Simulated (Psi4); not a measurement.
# triplet GaH2O2F at 3 levels

We compute a comparison of 3 runs (UB2PLYP/6-31G*, UB3LYP/6-31G*, UCAM-B3LYP/6-31G*) of triplet GaH2O2F. 

The calculation is run with Psi4 1.11.

3 further runs of the same task are left out: 3 that didn't finish. Runs told in other sessions of the task aren't counted.

## (1) The molecule

GaH2O2F has 6 atoms, charge 0, and is taken as a triplet. SMILES of the parent species: `[OH][Ga]([OH])[F]`. Geometry: relaxed at PBE0-D4/def2-TZVP. This is one conformer, not always the lowest. That shape belongs to the parent species and isn't relaxed for this state.

Bond lengths: O1–Ga2 1.769 Å, Ga2–O3 1.762 Å, Ga2–F4 1.743 Å, O1–H5 0.960 Å, O3–H6 0.960 Å. Angles: O1–Ga2–O3 123.2°, O1–Ga2–F4 118.9°, O3–Ga2–F4 117.8°, Ga2–O1–H5 113.2°, Ga2–O3–H6 112.9°.

## (2) A single-point energy at UB2PLYP/6-31G(d) (density fitting for correlation, spherical functions) (run 1)

fgah2o2_ase.py reads:

```python
import numpy as np
from ase.calculators.psi4 import Psi4
from ase import Atoms

mol = Atoms(['O', 'Ga', 'O', 'F', 'H', 'H'], positions=[
    [-0.297200, 1.351000, -0.574800],
    [-0.068200, -0.342400, -0.117600],
    [0.794400, -0.842300, 1.335300],
    [-0.722600, -1.588800, -1.144800],
    [-0.788800, 1.459000, -1.392800],
    [1.124200, -0.100400, 1.848500],
])
calc = Psi4(atoms=mol, method='b2plyp', basis='6-31G*', memory='2200MB', num_threads=1, charge=0, multiplicity=3, label='calc', reference='uks')
calc.psi4.set_options({'puream': True, 'e_convergence': 1e-09, 'd_convergence': 1e-08, 'scf_type': 'pk', 'dft_radial_points': 99, 'dft_spherical_points': 590, 'num_frozen_docc': 12, 'maxiter': 100})
mol.calc = calc

print(f'energy: {mol.get_potential_energy():.6f} eV')
```

Launch:

```console
python fgah2o2_ase.py
```

calc.dat:

```text
[...]
  Running in c1 symmetry.
[...]
  Nuclear repulsion =  297.914371308642558
[...]
  Multiplicity = 3
[...]
  Nalpha       = 30
  Nbeta        = 28
[...]
    Number of basis functions: 78
[...]
   @UKS iter   1: -2173.40942032881321   -2.24660e+00   3.61613e-02 DIIS/ADIIS
[...]
   @UKS iter  22: -2175.09490436114447   -1.59162e-11   4.77345e-09 DIIS
[...]
   @S^2 Observed:                2.041198801E+00
[...]
  @UKS Final Energy: -2175.09490436114447
   => Energetics <=
    Nuclear Repulsion Energy =            297.9143713086425578
    One-Electron Energy =               -3625.0665148135694835
    Two-Electron Energy =                1201.3767645084242304
    DFT Exchange-Correlation Energy =     -49.3195253646415139
    Empirical Dispersion Energy =           0.0000000000000000
    VV10 Nonlocal Energy =                  0.0000000000000000
    Total Energy =                      -2175.0949043611440175
  UHF NO Occupations:
  HONO-2 :   28  A 1.9816918
  HONO-1 :   29  A 1.0000000
[...]
 Multipole Moments:
 ------------------------------------------------------------------------------------
     Multipole            Electronic (a.u.)      Nuclear  (a.u.)        Total (a.u.)
 ------------------------------------------------------------------------------------
 L = 1.  Multiply by 2.5417464519 to convert [e a0] to [Debye]
 Dipole X            :         -0.7219610            0.9789232            0.2569622
 Dipole Y            :         -1.8085537            2.9808926            1.1723389
 Dipole Z            :         -1.1148114            1.4885783            0.3737669
 Magnitude           :                                                    1.2570242
[...]
```

The script printed:

```text
energy: -59194.544976 eV
```

Run time: 17 s. Hardware: 1 thread of Intel Xeon 6975P-C (Granite Rapids), shared host; peak memory 0.9 GiB.

## (3) The energy at UB3LYP/6-31G(d) (spherical functions) (run 2)

input.dat reads:

```
memory 2200 MB

molecule {
  0 3
  O
  Ga 1 1.76892
  O 2 1.762072 1 123.2351
  F 2 1.742668 3 117.83571 1 -179.98927
  H 1 0.960447 2 113.20602 4 0.05324
  H 3 0.960499 2 112.92419 4 -179.9743
  units angstrom
  symmetry c1
}

set globals {
  basis 6-31G*
  reference uks
  puream true
  e_convergence 1e-09
  d_convergence 1e-08
  scf_type pk
  dft_radial_points 99
  dft_spherical_points 590
  maxiter 100
}

energy("b3lyp")
```

Launch:

```console
psi4 -i input.dat -o output.dat -n 1
```

output.dat:

```text
[...]
  Running in c1 symmetry.
[...]
  Nuclear repulsion =  297.914345323238706
[...]
  Multiplicity = 3
[...]
  Nalpha       = 30
  Nbeta        = 28
[...]
    Number of basis functions: 78
[...]
   @UKS iter   1: -2174.07321851707547   -1.55020e+00   3.84474e-02 DIIS/ADIIS
[...]
   @UKS iter  19: -2175.98111830102243    9.09495e-13   3.29104e-09 DIIS
[...]
   @S^2 Observed:                2.013430642E+00
[...]
  @UKS Final Energy: -2175.98111830102243
   => Energetics <=
    Nuclear Repulsion Energy =            297.9143453232387060
    One-Electron Energy =               -3624.7110169364204921
    Two-Electron Energy =                1234.2082607006634589
    DFT Exchange-Correlation Energy =     -83.3927073885044905
    Empirical Dispersion Energy =           0.0000000000000000
    VV10 Nonlocal Energy =                  0.0000000000000000
    Total Energy =                      -2175.9811183010224340
  UHF NO Occupations:
  HONO-2 :   28  A 1.9943551
  HONO-1 :   29  A 1.0000000
[...]
 Multipole Moments:
 ------------------------------------------------------------------------------------
     Multipole            Electronic (a.u.)      Nuclear  (a.u.)        Total (a.u.)
 ------------------------------------------------------------------------------------
 L = 1.  Multiply by 2.5417464519 to convert [e a0] to [Debye]
 Dipole X            :         -0.0004955            0.0011783            0.0006829
 Dipole Y            :          1.8212415           -2.5640136           -0.7427720
 Dipole Z            :          1.4197268           -2.3421604           -0.9224336
 Magnitude           :                                                    1.1843118
[...]
```

Run time: 17 s. Hardware: 1 thread of Intel Xeon 6975P-C (Granite Rapids), shared host; peak memory 0.87 GiB.

## (4) A single-point energy at UCAM-B3LYP/6-31G(d) (spherical functions) (run 3)

fgah2o2.json reads:

```json
{
 "schema_name": "qcschema_input",
 "schema_version": 1,
 "molecule": {
  "schema_name": "qcschema_molecule",
  "schema_version": 2,
  "symbols": ["O", "Ga", "O", "F", "H", "H"],
  "geometry": [-0.5616266, 2.55301999, -1.08621458, -0.12887932, -0.64704223, -0.22223179, 1.50119843, -1.59171631, 2.52335129, -1.3655161, -3.00239687, -2.16335847, -1.49061597, 2.75711042, -2.63201055, 2.12443011, -0.1897285, 3.49315874],
  "molecular_charge": 0,
  "molecular_multiplicity": 3,
  "fix_symmetry": "c1",
  "fix_com": true,
  "fix_orientation": true
 },
 "driver": "energy",
 "model": {
  "method": "cam-b3lyp",
  "basis": "6-31G*"
 },
 "keywords": {
  "reference": "uks",
  "puream": true,
  "e_convergence": 1e-09,
  "d_convergence": 1e-08,
  "scf_type": "pk",
  "dft_radial_points": 99,
  "dft_spherical_points": 590,
  "maxiter": 100
 }
}
```

Launch:

```console
psi4 --qcschema fgah2o2.json -n 1 --memory 2200MB
```

stdout:

```text
[...]
  Running in c1 symmetry.
[...]
  Nuclear repulsion =  297.914371546032044
[...]
  Multiplicity = 3
[...]
  Nalpha       = 30
  Nbeta        = 28
[...]
    Number of basis functions: 78
[...]
   @UKS iter   1: -2174.11579071727374   -1.83208e+00   3.79337e-02 ADIIS/DIIS
[...]
   @UKS iter  19: -2175.96735572633452   -4.09273e-12   6.75730e-09 DIIS
[...]
   @S^2 Observed:                2.020201732E+00
[...]
  @UKS Final Energy: -2175.96735572633452
   => Energetics <=
    Nuclear Repulsion Energy =            297.9143715460320436
    One-Electron Energy =               -3624.6654182468610088
    Two-Electron Energy =                1230.4495983591666572
    DFT Exchange-Correlation Energy =     -79.6659073846721384
    Empirical Dispersion Energy =           0.0000000000000000
    VV10 Nonlocal Energy =                  0.0000000000000000
    Total Energy =                      -2175.9673557263340626
  UHF NO Occupations:
  HONO-2 :   28  A 1.9913186
  HONO-1 :   29  A 1.0000000
[...]
 Multipole Moments:
 ------------------------------------------------------------------------------------
     Multipole            Electronic (a.u.)      Nuclear  (a.u.)        Total (a.u.)
 ------------------------------------------------------------------------------------
 L = 1.  Multiply by 2.5417464519 to convert [e a0] to [Debye]
 Dipole X            :          8.3999689           -8.1345150            0.2654538
 Dipole Y            :         37.9367255          -36.8220696            1.1146559
 Dipole Z            :         14.3915386          -14.0011698            0.3903687
 Magnitude           :                                                    1.2105004
[...]
```

The result, in JSON:

```text
{
 "driver": "energy",
 "model": {
  "method": "cam-b3lyp",
  "basis": "6-31G*"
 },
 "success": true,
 "return_result": -2175.9673557263345,
 "properties": {
  "calcinfo_nbasis": 78,
  "calcinfo_nmo": 78,
  "calcinfo_nalpha": 30,
  "calcinfo_nbeta": 28,
  "calcinfo_natom": 6,
  "nuclear_repulsion_energy": 297.91437154603204,
  "return_energy": -2175.9673557263345,
  "scf_one_electron_energy": -3624.665418246861,
  "scf_two_electron_energy": 1230.4495983591667,
  "scf_xc_energy": -79.66590738467214,
  "scf_dipole_moment": [0.26545383661719235, 1.1146559021020437, 0.3903687065469228],
  "scf_total_energy": -2175.9673557263345,
  "scf_iterations": 19
 }
}
```

Wall time 20 s (1 thread of Intel Xeon 6975P-C (Granite Rapids), shared host); peak memory 0.91 GiB.

## (5) All runs side by side

```
run                                                                  level  fitting correlation  frozen core orbitals   energy (Eh)  HOMO energy (eV)   ⟨S²⟩  wall time
  1  UB2PLYP/6-31G* (density fitting for correlation, spherical functions)      density fitting                    12  -2175.359422             -4.22  2.041       17 s
  2                                    UB3LYP/6-31G* (spherical functions)                    –                     0  -2175.981118             -3.56  2.013       17 s
  3                                UCAM-B3LYP/6-31G* (spherical functions)                    –                     0  -2175.967356             -4.72  2.020       20 s
```

## (6) Outcome

| quantity | value |
| --- | --- |
| run 3: total energy | -2175.96736 Eh |
| run 3: dipole moment | 3.08 D |
| run 3: HOMO energy (highest over α and β) | -4.72 eV |
| run 3: ⟨S²⟩ | 2.020 |

What this shows: Totals of different functionals can't be ranked against each other. All runs together took 53 s, the longest 20 s.
